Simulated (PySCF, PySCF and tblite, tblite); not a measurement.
# C6H7NO: a path driven as rotation about a bond, and NMR exchange

Aim: the barrier and rate of rotation about a bond in C6H7NO (`C#CC(=O)N(C)C=C`), and what it does to NMR lines.

Programs: PySCF 2.14.0 with density-fitted response routines of our own, and tblite 0.8.0. All values are computed, except where a source is named. Atoms count from 0 throughout.

### 1 The molecule as given

15 atoms, charge 0, multiplicity 1; geometry from: force field or distance geometry start.

Bonds of the start (Å): C0–C1 1.21, C0–H8 1.06, C1–C2 1.45, C2–N4 1.42, C2–O3 1.21, C5–H10 1.09, C5–H11 1.10, C5–H9 1.09, C6–C7 1.33, C6–H12 1.08, C7–H13 1.09, C7–H14 1.09, N4–C5 1.46, N4–C6 1.39.

### 2 GFN2-xTB relaxation, start minimum

The job: settings as JSON, then the geometry in Å.

```
{"job": {"xc": "GFN2-xTB", "basis": "xTB", "kind": "relax"}, "charge": 0, "multiplicity": 1}
C      3.014200     1.352700     0.259400
C      2.221100     0.451300     0.143800
C      1.316300    -0.675300     0.026200
O      1.806900    -1.779800    -0.092200
N     -0.080600    -0.428900     0.032000
C     -0.955100    -1.591700    -0.112600
C     -0.631100     0.846100     0.142300
C     -1.932400     1.135900     0.158000
H      3.711500     2.148800     0.355200
H     -1.566100    -1.483200    -1.007000
H     -1.595000    -1.667700     0.772100
H     -0.391800    -2.528100    -0.195000
H      0.059800     1.673900     0.253300
H     -2.713500     0.383100     0.060900
H     -2.268600     2.170900     0.256400
```

Run with:

```bash
$ OMP_NUM_THREADS=1 python ens_run.py task.json out
```

This one command runs the whole study; its stages follow in the order run.

What it wrote:

```text
step      E/eV     max force
  0    -634.24914    1.571
  1    -634.30001    0.969
  2    -634.31777    1.889
  3    -634.35285    0.815
  4    -634.37209    0.626
  5    -634.38292    0.327
  6    -634.39024    0.220
  7    -634.39482    0.192
  8    -634.39672    0.104
  9    -634.39771    0.078
 10    -634.39825    0.074
 11    -634.39866    0.064
 12    -634.39902    0.056
 13    -634.39931    0.059
 14    -634.39951    0.044
 15    -634.39967    0.032
 16    -634.39978    0.022
 17    -634.39984    0.016
 18    -634.39986    0.013
 19    -634.39988    0.013
 20    -634.39990    0.015
 21    -634.39993    0.021
 22    -634.39996    0.022
 23    -634.40000    0.020
 24    -634.40005    0.020
 25    -634.40009    0.018
 26    -634.40013    0.014
 27    -634.40016    0.013
 28    -634.40020    0.014
 29    -634.40022    0.013
 30    -634.40024    0.010
 31    -634.40024    0.008
 32    -634.40025    0.009
 33    -634.40026    0.010
 34    -634.40027    0.009
 35    -634.40028    0.007
 36    -634.40029    0.006
 37    -634.40030    0.006
 38    -634.40030    0.005
 39    -634.40031    0.004
 40    -634.40031    0.004
 41    -634.40031    0.006
 42    -634.40032    0.005
 43    -634.40032    0.003
```

Gain 0.151 eV; displacement 0.05 Å root mean square.

### 3 Relaxed scan, rotation

The job: settings as JSON, then the geometry in Å.

```
{"job": {"xc": "GFN2-xTB", "basis": "xTB", "coordinate": [["t", [7, 6, 4, 2], 0.25], ["t", [7, 6, 4, 5], 0.25], ["t", [12, 6, 4, 2], 0.25], ["t", [12, 6, 4, 5], 0.25]], "kind": "drive"}, "charge": 0, "multiplicity": 1}
C      2.963365     1.347512     0.257436
C      2.120030     0.499030     0.155625
C      1.279837    -0.668873     0.020957
O      1.762984    -1.779073    -0.086703
N     -0.070075    -0.437467     0.023841
C     -0.951254    -1.575368    -0.108413
C     -0.608757     0.832238     0.147347
C     -1.902875     1.124676     0.155765
H      3.663167     2.125647     0.349681
H     -1.566813    -1.476494    -1.003939
H     -1.596941    -1.658693     0.767228
H     -0.332937    -2.468291    -0.189821
H      0.136756     1.609775     0.241554
H     -2.679632     0.387915     0.065179
H     -2.221269     2.145456     0.257207
```

What it wrote:

```text
point  coordinate     E/eV
  0    104.500     -634.37782
  1    119.300     -634.32247
  2    134.100     -634.23859
  3    149.300     -634.15905
  4    164.700     -634.11237
  5    179.900     -634.10032
  6    195.300     -634.13392
  7    210.400     -634.18918
  8    225.200     -634.23727
  9    239.800     -634.25189
 10    254.700     -634.23660
 11    269.900     -634.22122
```

The highest point is number 5, 6.4 kcal/mol above the first.

### 4 Nudged elastic band, leg 1

The job, as its differences from that of step 3:

```diff
@@ -1,2 +1,2 @@
-{"job": {"xc": "GFN2-xTB", "basis": "xTB", "coordinate": [["t", [7, 6, 4, 2], 0.25], ["t", [7, 6, 4, 5], 0.25], ["t", [12, 6, 4, 2], 0.25], ["t", [12, 6, 4, 5], 0.25]], "kind": "drive"}, "charge": 0, "multiplicity": 1}
+{"job": {"xc": "GFN2-xTB", "basis": "xTB", "kind": "neb"}, "charge": 0, "multiplicity": 1}
 C      2.963365     1.347512     0.257436
```

What it wrote:

```text
image   E - E0 / eV
  0       0.0000
  1       0.0680
  2       0.2038
  3       0.2918
  4       0.2818
  5       0.1924
  6       0.1463
```

The highest point is number 3, 6.7 kcal/mol above the first.

### 5 Saddle search, leg 1

The job: settings as JSON, then the geometry in Å.

```
{"job": {"xc": "GFN2-xTB", "basis": "xTB", "kind": "saddle"}, "charge": 0, "multiplicity": 1}
C      2.614416     1.464252     0.477605
C      1.916454     0.504260     0.302891
C      1.191325    -0.735464     0.123865
O      1.700674    -1.826069     0.287084
N     -0.105299    -0.547606    -0.231490
C     -0.965523    -1.686357    -0.456806
C     -0.645129     0.749596    -0.409494
C     -1.446365     1.319521     0.470211
H      3.199437     2.324498     0.623177
H     -1.458144    -1.596858    -1.426982
H     -1.725996    -1.767207     0.322878
H     -0.340120    -2.578578    -0.443455
H     -0.365761     1.247010    -1.332926
H     -1.710621     0.831615     1.393094
H     -1.859348     2.297386     0.300347
```

What it wrote:

```text
step      E/eV     max force
  0    -634.10850   0.0303
  1    -634.10476   0.1306
  2    -634.10713   0.0417
  3    -634.10626   0.0324
  4    -634.10436   0.0852
  5    -634.10553   0.0204
  6    -634.10461   0.0181
  7    -634.10341   0.0422
  8    -634.10413   0.0156
  9    -634.10352   0.0156
 10    -634.10268   0.0202
 11    -634.10221   0.0133
 12    -634.10213   0.0110
 13    -634.10213   0.0000
lowest wavenumbers (cm-1): -128.0 84.2 113.0 128.7 144.1 236.9
```

Point group C1; 1 imaginary mode, 128i cm⁻¹, carried by C7, H13, H12, C6. Steps downhill from it reached both ends.

### 6 Saddle search, other pyramid

The job: settings as JSON, then the geometry in Å.

```
{"job": {"xc": "GFN2-xTB", "basis": "xTB", "kind": "saddle"}, "charge": 0, "multiplicity": 1}
C     -3.355232    -1.352018    -1.156464
C     -2.206582    -1.444267    -0.823109
C     -0.842730    -1.697155    -0.409677
O     -0.402102    -2.816432    -0.240567
N     -0.120432    -0.561743    -0.235365
C      1.252656    -0.631552     0.206679
C     -0.683361     0.725271    -0.424583
C     -1.357005     1.352306     0.520190
H     -4.357114    -1.238404    -1.450975
H      1.372092    -0.120253     1.165030
H      1.914871    -0.168579    -0.527807
H      1.510064    -1.683897     0.320228
H     -0.543507     1.155280    -1.411763
H     -1.490594     0.920043     1.497715
H     -1.792578     2.320627     0.351478
```

What it wrote:

```text
step      E/eV     max force
  0    -634.10222   0.1539
  1    -634.10292   0.1207
  2    -634.10093   0.2083
  3    -634.10263   0.0478
  4    -634.10204   0.0525
  5    -634.10214   0.0047
  6    -634.10213   0.0000
lowest wavenumbers (cm-1): -127.8 84.2 113.3 128.8 144.0 237.0
```

Hardware: 1 thread of Arm Neoverse V2, shared host.

Point group C1; 1 imaginary mode, 128i cm⁻¹, carried by C7, H13, H12, C6. It was not shown to link both ends.

### 7 Shieldings, start: CAM-B3LYP/pcSseg-1

The job: settings as JSON, then the geometry in Å.

```
{"job": {"kind": "nmr", "xc": "CAM-B3LYP", "basis": "pcSseg-1", "pop": false}, "charge": 0, "multiplicity": 1}
C      2.963365     1.347512     0.257436
C      2.120030     0.499030     0.155625
C      1.279837    -0.668873     0.020957
O      1.762984    -1.779073    -0.086703
N     -0.070075    -0.437467     0.023841
C     -0.951254    -1.575368    -0.108413
C     -0.608757     0.832238     0.147347
C     -1.902875     1.124676     0.155765
H      3.663167     2.125647     0.349681
H     -1.566813    -1.476494    -1.003939
H     -1.596941    -1.658693     0.767228
H     -0.332937    -2.468291    -0.189821
H      0.136756     1.609775     0.241554
H     -2.679632     0.387915     0.065179
H     -2.221269     2.145456     0.257207
```

What it wrote:

```text
coarse grid: 13008 points
cycle   1  E = -362.2632207492  dE =  1.603e+00  |g| = 9.471e-01  |ddm| = 3.651e+00
cycle   2  E = -361.8674173174  dE =  3.958e-01  |g| = 1.761e+00  |ddm| = 2.979e+00
cycle   3  E = -362.4423712812  dE = -5.750e-01  |g| = 1.300e-01  |ddm| = 2.110e+00
cycle   4  E = -362.4456699795  dE = -3.299e-03  |g| = 6.669e-02  |ddm| = 1.588e-01
cycle   5  E = -362.4466081020  dE = -9.381e-04  |g| = 1.210e-02  |ddm| = 5.506e-02
cycle   6  E = -362.4466443529  dE = -3.625e-05  |g| = 5.074e-03  |ddm| = 1.560e-02
cycle   7  E = -362.4466504941  dE = -6.141e-06  |g| = 2.141e-03  |ddm| = 6.076e-03
final grid: 127056 points
cycle   8  E = -362.5239590263  dE = -3.047e-05  |g| = 5.653e-03  |ddm| = 2.733e-02
cycle   9  E = -362.5239521227  dE =  6.904e-06  |g| = 8.265e-03  |ddm| = 1.096e-02
cycle  10  E = -362.5239660636  dE = -1.394e-05  |g| = 9.685e-04  |ddm| = 7.043e-03
cycle  11  E = -362.5239662565  dE = -1.929e-07  |g| = 1.814e-04  |ddm| = 7.752e-04
cycle  12  E = -362.5239662644  dE = -7.938e-09  |g| = 9.966e-05  |ddm| = 2.713e-04
cycle  13  E = -362.5239662668  dE = -2.407e-09  |g| = 4.498e-05  |ddm| = 1.177e-04
cycle  14  E = -362.5239662673  dE = -4.678e-10  |g| = 1.230e-05  |ddm| = 5.306e-05
converged SCF energy = -362.5239662673

GIAO shielding tensors (ppm)
atom      isotropic    diamagn.    paramagn.     s11        s22        s33       span
  0 C       93.080     258.249    -165.169     29.250     32.941    217.050    187.800
  1 C      105.404     260.940    -155.536     -0.788     14.656    302.343    303.130
  2 C       24.127     241.136    -217.009    -70.330     63.778     78.933    149.263
  3 O     -129.088     399.016    -528.103   -479.642   -237.460    329.840    809.483
  4 N       99.366     334.353    -234.987     -1.816    130.987    168.926    170.742
  5 C      157.286     245.115     -87.829    129.936    161.703    180.220     50.284
  6 C       39.395     252.540    -213.144    -73.017     58.021    133.181    206.198
  7 C       87.575     255.129    -167.553     -3.238     93.869    172.095    175.333
  8 H       29.054      33.153      -4.099     24.675     25.235     37.252     12.576
  9 H       29.406      30.183      -0.777     25.329     26.902     35.988     10.660
 10 H       29.408      29.980      -0.572     25.331     26.909     35.983     10.652
 11 H       26.718      29.830      -3.112     21.122     27.936     31.097      9.976
 12 H       23.983      32.676      -8.693     19.818     21.867     30.265     10.448
 13 H       27.301      32.129      -4.828     24.790     25.150     31.961      7.171
 14 H       27.332      29.688      -2.356     25.302     26.069     30.626      5.324
```

It took 25 s on 1 thread of Arm Neoverse V2, shared host; peak memory 0.91 GiB.

Key values: HOMO -8.05 eV, LUMO -0.15 eV; dipole 2.85 D.

[end of part 1 of 2]
